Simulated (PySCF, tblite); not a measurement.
# C₁₀H₁₀Fe: changes of charge

Wanted: changes of charge for C₁₀H₁₀Fe.

Computed with tblite 0.8.0 and PySCF 2.14.0 and routines of our own; the level stands in each step. Atoms count from 0.

### Step 1. The starting structure

21 atoms, charge 0, multiplicity 1; geometry from: start built from the parent or by distance geometry.

### Step 2. Relaxing the molecule with GFN2-xTB

Job settings and geometry (Å):

```
{"job": {"kind": "relax", "xc": "GFN2-xTB", "basis": "xTB"}, "charge": 0, "multiplicity": 1}
Fe     0.016600    -0.004400    -0.004900
C      1.200700     0.008400     1.615100
C      0.393500     1.147600     1.639000
C     -0.983400     0.732600     1.613700
C     -0.987700    -0.711600     1.646600
C      0.359400    -1.153400     1.628600
C      1.213200     0.006900    -1.648400
C      0.386400     1.163600    -1.631700
C     -0.971900     0.707600    -1.637300
C     -0.990600    -0.713900    -1.630500
C      0.367500    -1.156000    -1.643200
H      2.291700    -0.009700     1.619400
H      0.704000     2.192100     1.631800
H     -1.852700     1.358100     1.603000
H     -1.874300    -1.328600     1.614200
H      0.698000    -2.186000     1.639200
H      2.302800     0.007000    -1.614800
H      0.708200     2.178600    -1.620200
H     -1.863700     1.360400    -1.606600
H     -1.852900    -1.348000    -1.605700
H      0.703100    -2.175000    -1.611000
```

On the command line:

```bash
OMP_NUM_THREADS=1 python redox_run.py task.json out
```

One launch serves the whole session: the jobs run in the order shown.

Log:

```text
step      E/eV     max force
  0    -804.74580    1.408
  1    -804.82236    0.624
  2    -804.84478    0.325
  3    -804.86658    0.255
  4    -804.87387    0.196
  5    -804.88452    0.214
  6    -804.89957    0.305
  7    -804.92481    0.368
  8    -804.95120    0.360
  9    -804.97057    0.277
 10    -804.98453    0.246
 11    -805.00006    0.285
 12    -805.01565    0.282
 13    -805.02702    0.216
 14    -805.03289    0.208
 15    -805.03582    0.131
 16    -805.03769    0.091
 17    -805.03854    0.052
 18    -805.03891    0.052
 19    -805.03923    0.046
 20    -805.03961    0.056
 21    -805.03989    0.047
 22    -805.04003    0.024
 23    -805.04008    0.018
 24    -805.04013    0.018
 25    -805.04017    0.016
 26    -805.04020    0.012
 27    -805.04022    0.012
 28    -805.04023    0.009
```

Step by step:

```csv
step,energy from step 0 (eV),largest force (eV/Å)
0,0.0000,1.4083
1,-0.0766,0.6235
2,-0.0990,0.3253
3,-0.1208,0.2550
4,-0.1281,0.1958
5,-0.1387,0.2143
6,-0.1538,0.3050
7,-0.1790,0.3676
8,-0.2054,0.3600
9,-0.2248,0.2767
10,-0.2387,0.2461
11,-0.2543,0.2853
12,-0.2699,0.2817
13,-0.2812,0.2162
14,-0.2871,0.2079
15,-0.2900,0.1309
16,-0.2919,0.0909
17,-0.2927,0.0521
18,-0.2931,0.0523
19,-0.2934,0.0457
20,-0.2938,0.0556
21,-0.2941,0.0468
22,-0.2942,0.0237
23,-0.2943,0.0180
24,-0.2943,0.0179
25,-0.2944,0.0162
26,-0.2944,0.0122
27,-0.2944,0.0122
28,-0.2944,0.0093
```

Close pairs (by a distance rule), those that changed most:

```csv
bond,before (Å),after (Å),change (Å)
Fe0–C1,2.007,2.160,+0.153
Fe0–C5,2.026,2.159,+0.132
Fe0–C10,2.033,2.159,+0.126
Fe0–C6,2.033,2.158,+0.125
Fe0–C8,2.037,2.159,+0.122
Fe0–C7,2.037,2.158,+0.121
Fe0–C9,2.040,2.159,+0.119
Fe0–C3,2.040,2.158,+0.117
```

The final coordinates are the input of the step that follows.

### Step 3. Vibrational analysis with GFN2-xTB

Job settings and geometry (Å):

```
{"job": {"kind": "ir", "xc": "GFN2-xTB", "basis": "xTB"}, "charge": 0, "multiplicity": 1}
Fe     0.000091     0.003143    -0.000669
C      1.199797    -0.000315     1.795699
C      0.374794     1.147509     1.791872
C     -0.971723     0.717255     1.788665
C     -0.978941    -0.696316     1.790282
C      0.363240    -1.139785     1.794300
C      1.202044     0.000839    -1.793400
C      0.371606     1.144869    -1.793435
C     -0.973077     0.708956    -1.793530
C     -0.973949    -0.704500    -1.793028
C      0.370302    -1.142092    -1.792801
H      2.274565    -0.006060     1.861818
H      0.711901     2.168586     1.851320
H     -1.838019     1.353580     1.847381
H     -1.852091    -1.323496     1.848920
H      0.690758    -2.163600     1.856278
H      2.277153     0.000281    -1.852502
H      0.704432     2.167024    -1.853144
H     -1.842349     1.341363    -1.853561
H     -1.843943    -1.336277    -1.852358
H      0.701303    -2.164882    -1.851823
```

Log:

```text
mode    cm-1     km/mol
  1      12.8      0.00
  2      91.7      0.00
  3      91.9      0.00
  4     135.4      0.00
  5     221.7      0.00
  6     221.8      0.00
  7     310.8      7.37
  8     370.7      9.96
  9     370.9      9.89
 10     520.0      0.00
 11     520.0      0.00
 12     527.7      0.00
 13     527.7      0.00
 14     760.4      6.26
 15     767.3      0.00
 16     771.3      0.00
 17     771.3      0.00
 18     774.5      0.00
 19     774.9      0.00
 20     781.9      0.00
 21     781.9      0.00
 22     789.7     11.71
 23     790.1     11.68
 24     817.6      0.01
 25     817.7      0.01
 26     827.9      0.00
 27     828.1      0.00
 28    1031.4      0.03
 29    1031.6      0.01
 30    1032.8     11.08
 31    1033.0     11.09
 32    1060.2      0.00
 33    1060.4      0.00
 34    1066.4      0.00
 35    1066.5      0.01
 36    1165.2      0.00
 37    1171.6     17.26
 38    1209.6      0.00
 39    1209.8      0.01
 40    1343.6      0.00
 41    1343.6      0.00
 42    1370.9      0.00
 43    1371.0      0.00
 44    1408.7     16.10
 45    1408.9     15.88
 46    1410.2      0.11
 47    1410.4      0.04
 48    3101.1      0.12
 49    3101.7      0.35
 50    3105.6      0.16
 51    3106.1      0.24
 52    3117.9    109.16
 53    3118.5     54.58
 54    3119.2    132.96
 55    3119.5     10.29
 56    3124.2      0.93
 57    3125.5     19.55
ZPE 420.624  H(298)-E 450.432  G(298)-E 332.645 kJ/mol  S 395.06 J/(mol K)
```

The strongest bands and the atoms that carry them (share of the mass-weighted mode):

```csv
cm⁻¹,km/mol,atoms
790,11.7,"H13 16 %, H18 16 %, H15 13 %, H20 12 %"
1172,17.3,
1409,16.1,"C8 11 %, C10 10 %"
1409,15.9,
3118,109.2,"H12 33 %, H14 28 %, H11 18 %"
3118,54.6,"H19 31 %, H16 28 %, H18 14 %, H17 13 %"
3119,133.0,"H13 21 %, H15 19 %, H11 18 %, H20 15 %"
3126,19.6,"H13 13 %, H14 12 %, H17 11 %"
```

### Step 4. Single point (C10H10Fe): TPSSh-D3(BJ)/ma-def2-SVP

Geometry: PBE0-D3(BJ)/def2-SVP.

Job settings and geometry (Å):

```
{"job": {"kind": "sp", "xc": "TPSSh", "basis": "ma-def2-SVP", "d3": "d3bj", "grid": 3}, "charge": 0, "multiplicity": 1}
Fe     0.000321     0.001711     0.000374
C      1.211434    -0.000304     1.638148
C      0.376095     1.155187     1.635854
C     -0.980919     0.717968     1.634323
C     -0.984428    -0.707779     1.635260
C      0.370408    -1.151654     1.637345
C      1.212814     0.001082    -1.637397
C      0.374985     1.154611    -1.636754
C     -0.980939     0.714428    -1.636074
C     -0.981281    -0.711200    -1.635850
C      0.374426    -1.152037    -1.636375
H      2.300191    -0.003008     1.619510
H      0.715138     2.189793     1.615236
H     -1.860150     1.359983     1.611914
H     -1.866789    -1.345515     1.613711
H      0.704361    -2.187940     1.618152
H      2.301558     0.000811    -1.617774
H      0.711723     2.189982    -1.616711
H     -1.861608     1.354517    -1.614996
H     -1.862252    -1.350867    -1.614579
H      0.710647    -2.187569    -1.616088
```

Log:

```text
coarse grid: 83976 points
cycle   1  E = -1637.0984717302  dE =  1.403e+01  |g| = 5.840e+00  |ddm| = 3.138e+01
cycle   2  E = -1588.1323833026  dE =  4.897e+01  |g| = 1.352e+01  |ddm| = 3.927e+02
cycle   3  E = -1637.0027222793  dE = -4.887e+01  |g| = 7.059e+00  |ddm| = 3.419e+02
cycle   4  E = -1645.9595170885  dE = -8.957e+00  |g| = 5.001e+00  |ddm| = 5.840e+01
cycle   5  E = -1645.7226761235  dE =  2.368e-01  |g| = 5.195e+00  |ddm| = 6.531e+00
cycle   6  E = -1645.1467845816  dE =  5.759e-01  |g| = 5.404e+00  |ddm| = 1.265e+00
cycle   7  E = -1644.9044390956  dE =  2.423e-01  |g| = 5.437e+00  |ddm| = 2.388e+00
cycle   8  E = -1645.8244539085  dE = -9.200e-01  |g| = 5.083e+00  |ddm| = 4.919e+00
cycle   9  E = -1647.5253967941  dE = -1.701e+00  |g| = 4.292e+00  |ddm| = 4.833e+00
cycle  10  E = -1635.4840776265  dE =  1.204e+01  |g| = 5.917e+00  |ddm| = 1.639e+02
cycle  11  E = -1648.6271349146  dE = -1.314e+01  |g| = 3.452e+00  |ddm| = 1.647e+02
cycle  12  E = -1649.2302830879  dE = -6.031e-01  |g| = 2.928e+00  |ddm| = 3.575e+00
cycle  13  E = -1647.1912128097  dE =  2.039e+00  |g| = 4.479e+00  |ddm| = 7.033e+00
cycle  14  E = -1645.9378934209  dE =  1.253e+00  |g| = 5.099e+00  |ddm| = 2.351e+00
cycle  15  E = -1647.5833854749  dE = -1.645e+00  |g| = 4.256e+00  |ddm| = 3.331e+00
cycle  16  E = -1646.2920934138  dE =  1.291e+00  |g| = 4.934e+00  |ddm| = 4.109e+00
cycle  17  E = -1648.2695835640  dE = -1.977e+00  |g| = 3.788e+00  |ddm| = 5.418e+00
cycle  18  E = -1648.2275285648  dE =  4.205e-02  |g| = 3.805e+00  |ddm| = 1.739e+00
cycle  19  E = -1649.1667643725  dE = -9.392e-01  |g| = 2.950e+00  |ddm| = 1.257e+01
cycle  20  E = -1650.4620207278  dE = -1.295e+00  |g| = 5.907e-01  |ddm| = 1.072e+01
cycle  21  E = -1650.5118754119  dE = -4.985e-02  |g| = 1.538e-01  |ddm| = 2.419e+00
cycle  22  E = -1650.5159894899  dE = -4.114e-03  |g| = 1.013e-01  |ddm| = 8.784e-01
cycle  23  E = -1650.5175608399  dE = -1.571e-03  |g| = 3.561e-02  |ddm| = 2.233e-01
cycle  24  E = -1650.5177418763  dE = -1.810e-04  |g| = 7.054e-03  |ddm| = 1.049e-01
cycle  25  E = -1650.5177514384  dE = -9.562e-06  |g| = 4.229e-03  |ddm| = 2.909e-02
cycle  26  E = -1650.5177536714  dE = -2.233e-06  |g| = 1.805e-03  |ddm| = 1.011e-02
final grid: 260168 points
cycle  27  E = -1650.5179427128  dE =  2.603e-05  |g| = 1.364e-02  |ddm| = 6.409e-02
cycle  28  E = -1650.5163505748  dE =  1.592e-03  |g| = 1.061e-01  |ddm| = 3.144e-01
cycle  29  E = -1650.5179693265  dE = -1.619e-03  |g| = 9.648e-04  |ddm| = 2.803e-01
cycle  30  E = -1650.5179695653  dE = -2.387e-07  |g| = 9.959e-05  |ddm| = 4.281e-03
cycle  31  E = -1650.5179695674  dE = -2.092e-09  |g| = 4.408e-05  |ddm| = 5.402e-04
converged SCF energy = -1650.5179695674
```

Run time: 2.7 min. Hardware: 1 thread of AMD EPYC 7R43, shared host; peak memory 1.3 GiB.

### Step 5. Optimising the geometry with GFN2-xTB

This step treats C₁₀H₁₀Fe+ (doublet).

Job settings and geometry (Å):

```
{"job": {"kind": "relax", "xc": "GFN2-xTB", "basis": "xTB"}, "charge": 1, "multiplicity": 2}
Fe     0.014200    -0.002200    -0.005700
C      1.192000     0.008200     1.739000
C      0.395200     1.145700     1.720700
C     -0.983000     0.739100     1.635200
C     -0.990300    -0.708800     1.670100
C      0.355800    -1.147800     1.713800
C      1.205100     0.007900    -1.772200
C      0.386100     1.161300    -1.714900
C     -0.972800     0.711000    -1.659800
C     -0.991700    -0.714400    -1.653300
C      0.366700    -1.151100    -1.727000
H      2.284400    -0.012400     1.774600
H      0.713900     2.188700     1.726000
H     -1.849100     1.369500     1.612300
H     -1.876400    -1.327100     1.626300
H      0.697900    -2.180600     1.738500
H      2.296000     0.007700    -1.769900
H      0.713900     2.175500    -1.716700
H     -1.862700     1.367000    -1.617600
H     -1.852200    -1.351500    -1.616700
H      0.708000    -2.169600    -1.707500
```

Log:

```text
step      E/eV     max force
  0    -793.38025    1.558
  1    -793.45609    0.625
  2    -793.47748    0.281
  3    -793.49728    0.256
  4    -793.50433    0.200
  5    -793.51306    0.198
  6    -793.52625    0.268
  7    -793.55172    0.406
  8    -793.58188    0.440
  9    -793.60461    0.420
 10    -793.61976    0.376
 11    -793.63190    0.301
 12    -793.64237    0.271
 13    -793.65085    0.180
 14    -793.65522    0.104
 15    -793.65736    0.091
 16    -793.65914    0.103
 17    -793.66045    0.068
 18    -793.66109    0.055
 19    -793.66141    0.047
 20    -793.66167    0.041
 21    -793.66188    0.036
 22    -793.66199    0.021
 23    -793.66204    0.015
 24    -793.66207    0.018
 25    -793.66212    0.021
 26    -793.66216    0.019
 27    -793.66219    0.013
 28    -793.66222    0.012
 29    -793.66224    0.013
 30    -793.66227    0.011
 31    -793.66228    0.007
```

The steps of the relaxation:

```csv
step,energy from step 0 (eV),largest force (eV/Å)
0,0.0000,1.5585
1,-0.0758,0.6250
2,-0.0972,0.2807
3,-0.1170,0.2563
4,-0.1241,0.2001
5,-0.1328,0.1980
6,-0.1460,0.2685
7,-0.1715,0.4060
8,-0.2016,0.4402
9,-0.2244,0.4195
10,-0.2395,0.3755
11,-0.2516,0.3006
12,-0.2621,0.2706
13,-0.2706,0.1803
14,-0.2750,0.1038
15,-0.2771,0.0910
16,-0.2789,0.1026
17,-0.2802,0.0683
18,-0.2808,0.0553
19,-0.2812,0.0472
20,-0.2814,0.0408
21,-0.2816,0.0365
22,-0.2817,0.0208
23,-0.2818,0.0152
24,-0.2818,0.0178
25,-0.2819,0.0206
26,-0.2819,0.0185
27,-0.2819,0.0134
28,-0.2820,0.0124
29,-0.2820,0.0133
30,-0.2820,0.0108
31,-0.2820,0.0073
```

Close pairs (by a distance rule), those that changed most:

```csv
bond,before (Å),after (Å),change (Å)
Fe0–C8,2.054,2.183,+0.129
Fe0–C9,2.058,2.184,+0.126
Fe0–C3,2.058,2.183,+0.125
Fe0–C5,2.094,2.202,+0.107
Fe0–C1,2.105,2.212,+0.107
Fe0–C4,2.078,2.184,+0.106
Fe0–C10,2.099,2.202,+0.102
Fe0–C7,2.101,2.200,+0.099
```

The final coordinates are the input of the step that follows.

### Step 6. Infrared spectrum with GFN2-xTB

Job settings and geometry (Å):

```
{"job": {"kind": "ir", "xc": "GFN2-xTB", "basis": "xTB"}, "charge": 1, "multiplicity": 2}
Fe     0.020968     0.004708    -0.000737
C      1.199009    -0.000423     1.871523
C      0.376454     1.150351     1.844757
C     -0.972507     0.723436     1.805427
C     -0.982756    -0.692334     1.808956
C      0.359651    -1.139050     1.849642
C      1.202076     0.001695    -1.870111
C      0.372108     1.147176    -1.847211
C     -0.973965     0.711415    -1.810567
C     -0.975141    -0.704244    -1.810513
C      0.370146    -1.142275    -1.847395
H      2.270244    -0.008286     1.978530
H      0.713297     2.169060     1.931911
H     -1.838443     1.360747     1.859493
H     -1.857425    -1.317094     1.866353
H      0.682047    -2.162128     1.940500
H      2.273584     0.000954    -1.973065
H      0.702266     2.168081    -1.933315
H     -1.843782     1.342764    -1.868125
H     -1.845701    -1.334633    -1.868112
H      0.698696    -2.163808    -1.932852
```

Log:

```text
mode    cm-1     km/mol
  1       3.8      0.01
  2      65.6      1.22
  3      66.3      1.20
  4     153.1      0.00
  5     214.5      0.08
  6     214.7      0.02
  7     299.9     11.53
  8     300.5     11.43
  9     334.9     13.27
 10     482.4      0.00
 11     483.7      0.00
 12     502.8      0.01
 13     505.5      0.01
 14     766.1      0.00
 15     766.1      0.02
 16     775.3     40.80
 17     780.5      0.38
 18     782.2      0.01
 19     782.4      0.00
 20     807.6      0.03
 21     807.7      0.08
 22     815.7      9.84
 23     815.9      9.65
 24     837.6      0.00
 25     837.9      0.01
 26     839.0      0.02
 27     839.2      0.02
 28    1024.0     18.17
 29    1024.1     17.88
 30    1024.3      1.09
 31    1024.3      1.15
 32    1048.7      0.01
 33    1049.4      0.01
 34    1057.3      0.01
 35    1057.5      0.02
 36    1158.3      0.00
 37    1165.9      0.20
 38    1191.7      0.03
 39    1192.0      0.01
 40    1303.6      0.00
 41    1304.8      0.00
 42    1348.7      0.00
 43    1350.4      0.00
 44    1389.4      0.52
 45    1389.4      0.52
 46    1392.4      0.00
 47    1392.4      0.00
 48    3116.6      0.03
 49    3116.9      0.02
 50    3118.4      0.04
 51    3118.9      0.05
 52    3130.9      0.03
 53    3131.4      0.02
 54    3133.2      0.00
 55    3133.4      0.01
 56    3134.4      0.11
 57    3137.1      2.36
ZPE 418.937  H(298)-E 449.526  G(298)-E 323.075 kJ/mol  S 424.12 J/(mol K)
```

The strongest bands and the atoms that carry them (share of the mass-weighted mode):

```csv
cm⁻¹,km/mol,atoms
300,11.5,Fe0 55 %
300,11.4,Fe0 55 %
335,13.3,Fe0 69 %
775,40.8,"H16 11 %, H20 10 %, H17 10 %"
816,9.8,"H12 17 %, H17 15 %, H14 12 %, H19 12 %"
816,9.7,"H13 17 %, H18 15 %, H11 15 %, H16 13 %"
1024,18.2,"H20 20 %, H18 20 %"
1024,17.9,"H19 23 %, H16 16 %, H17 13 %"
```

### Step 7. Single point (C₁₀H₁₀Fe): TPSSh-D3(BJ)/ma-def2-SVP

Geometry: PBE0-D3(BJ)/def2-SVP, that of another charge or spin state.

Job settings and geometry (Å):

```
{"job": {"kind": "sp", "xc": "TPSSh", "basis": "ma-def2-SVP", "d3": "d3bj", "grid": 3}, "charge": 0, "multiplicity": 1}
Fe    -0.002085     0.003936    -0.000460
C      1.202683    -0.000421     1.761993
C      0.377742     1.153263     1.717496
C     -0.980490     0.724463     1.655781
C     -0.987033    -0.704961     1.658772
C      0.366789    -1.146090     1.722546
C      1.204666     0.002106    -1.761241
C      0.374618     1.152274    -1.719956
C     -0.981820     0.717790    -1.658545
C     -0.982312    -0.711674    -1.658558
C      0.373589    -1.147170    -1.720175
H      2.292828    -0.005696     1.774695
H      0.725042     2.186384     1.709415
H     -1.856501     1.371453     1.621180
H     -1.868898    -1.344053     1.625808
H      0.704226    -2.182512     1.717501
H      2.294825     0.001558    -1.772900
H      0.717398     2.186924    -1.713183
H     -1.860585     1.361140    -1.625961
H     -1.861540    -1.354379    -1.625515
H      0.715525    -2.182106    -1.712662
```

Log:

```text
coarse grid: 83976 points
cycle   1  E = -1636.8036963021  dE =  1.422e+01  |g| = 5.723e+00  |ddm| = 2.202e+01
cycle   2  E = -1584.6884403035  dE =  5.212e+01  |g| = 1.345e+01  |ddm| = 3.818e+02
cycle   3  E = -1636.5497598921  dE = -5.186e+01  |g| = 7.028e+00  |ddm| = 3.232e+02
cycle   4  E = -1645.5368019210  dE = -8.987e+00  |g| = 5.102e+00  |ddm| = 6.394e+01
cycle   5  E = -1645.4564666068  dE =  8.034e-02  |g| = 5.213e+00  |ddm| = 6.624e+00
cycle   6  E = -1645.5535291651  dE = -9.706e-02  |g| = 5.179e+00  |ddm| = 2.682e-01
cycle   7  E = -1645.6880725858  dE = -1.345e-01  |g| = 5.120e+00  |ddm| = 7.929e-01
cycle   8  E = -1646.0393496245  dE = -3.513e-01  |g| = 4.928e+00  |ddm| = 2.869e+00
cycle   9  E = -1647.9300100429  dE = -1.891e+00  |g| = 3.985e+00  |ddm| = 4.395e+00
cycle  10  E = -1636.5394520888  dE =  1.139e+01  |g| = 5.555e+00  |ddm| = 1.342e+02
cycle  11  E = -1648.5956523323  dE = -1.206e+01  |g| = 3.486e+00  |ddm| = 1.351e+02
cycle  12  E = -1646.4630502688  dE =  2.133e+00  |g| = 4.871e+00  |ddm| = 3.963e+00
cycle  13  E = -1644.2968258942  dE =  2.166e+00  |g| = 5.616e+00  |ddm| = 6.293e+00
cycle  14  E = -1645.5714048630  dE = -1.275e+00  |g| = 5.233e+00  |ddm| = 7.685e+00
cycle  15  E = -1647.0789772439  dE = -1.508e+00  |g| = 4.584e+00  |ddm| = 3.312e+00
cycle  16  E = -1645.6665945996  dE =  1.412e+00  |g| = 5.142e+00  |ddm| = 5.957e+00
cycle  17  E = -1648.5863596069  dE = -2.920e+00  |g| = 3.619e+00  |ddm| = 6.264e+00
cycle  18  E = -1648.3112645924  dE =  2.751e-01  |g| = 3.795e+00  |ddm| = 2.509e+00
cycle  19  E = -1643.7199005934  dE =  4.591e+00  |g| = 5.832e+00  |ddm| = 2.909e+01
cycle  20  E = -1649.2422144516  dE = -5.522e+00  |g| = 2.805e+00  |ddm| = 2.987e+01
cycle  21  E = -1648.2517014399  dE =  9.905e-01  |g| = 3.811e+00  |ddm| = 4.459e+00
cycle  22  E = -1648.4142155415  dE = -1.625e-01  |g| = 3.691e+00  |ddm| = 3.173e+00
cycle  23  E = -1649.0568563228  dE = -6.426e-01  |g| = 3.152e+00  |ddm| = 1.748e+00
cycle  24  E = -1648.9602096622  dE =  9.665e-02  |g| = 3.114e+00  |ddm| = 4.237e+00
cycle  25  E = -1649.4304372064  dE = -4.702e-01  |g| = 2.732e+00  |ddm| = 3.308e+00
cycle  26  E = -1649.0015583390  dE =  4.289e-01  |g| = 3.095e+00  |ddm| = 3.253e+00
cycle  27  E = -1649.0880788627  dE = -8.652e-02  |g| = 3.028e+00  |ddm| = 3.894e+00
cycle  28  E = -1650.5006061374  dE = -1.413e+00  |g| = 2.100e-01  |ddm| = 4.778e+00
cycle  29  E = -1650.5064164477  dE = -5.810e-03  |g| = 1.452e-01  |ddm| = 1.484e+00
cycle  30  E = -1650.5111201437  dE = -4.704e-03  |g| = 5.395e-02  |ddm| = 5.786e-01
final grid: 260168 points
cycle  31  E = -1650.4994501364  dE =  1.196e-02  |g| = 2.852e-01  |ddm| = 8.741e-01
cycle  32  E = -1649.8154091914  dE =  6.840e-01  |g| = 2.191e+00  |ddm| = 4.537e+00
cycle  33  E = -1650.5102494097  dE = -6.948e-01  |g| = 8.382e-02  |ddm| = 3.826e+00
cycle  34  E = -1650.5116838867  dE = -1.434e-03  |g| = 4.140e-02  |ddm| = 3.893e-01
cycle  35  E = -1650.5119957665  dE = -3.119e-04  |g| = 9.927e-03  |ddm| = 1.589e-01
cycle  36  E = -1650.5120220161  dE = -2.625e-05  |g| = 1.165e-03  |ddm| = 3.796e-02
cycle  37  E = -1650.5120222020  dE = -1.860e-07  |g| = 5.454e-04  |ddm| = 5.560e-03
cycle  38  E = -1650.5120222762  dE = -7.419e-08  |g| = 1.495e-04  |ddm| = 2.254e-03
cycle  39  E = -1650.5120222804  dE = -4.163e-09  |g| = 4.317e-05  |ddm| = 5.284e-04
converged SCF energy = -1650.5120222804
```

It took 4.7 min on 1 thread of AMD EPYC 7R43, shared host; peak memory 1.3 GiB.

### Step 8. Single point (C₁₀H₁₀Fe+ (doublet)): TPSSh-D3(BJ)/ma-def2-SVP

Geometry: PBE0-D3(BJ)/def2-SVP.

Settings changed since step 7:

```diff
@@ -1,2 +1,2 @@
-{"job": {"kind": "sp", "xc": "TPSSh", "basis": "ma-def2-SVP", "d3": "d3bj", "grid": 3}, "charge": 0, "multiplicity": 1}
+{"job": {"kind": "sp", "xc": "TPSSh", "basis": "ma-def2-SVP", "d3": "d3bj", "grid": 3}, "charge": 1, "multiplicity": 2}
 Fe    -0.002085     0.003936    -0.000460
```

Log:

```text
final grid: 260168 points
cycle   1  E = -1650.2774148320  dE = -8.695e-10  |g| = 6.986e-05  |ddm| = 4.755e-04
converged SCF energy = -1650.2774148320
```

It took 19 min on 1 thread of AMD EPYC 7R43, shared host; peak memory 1.3 GiB.

(Part 1 of 2 ends here.)
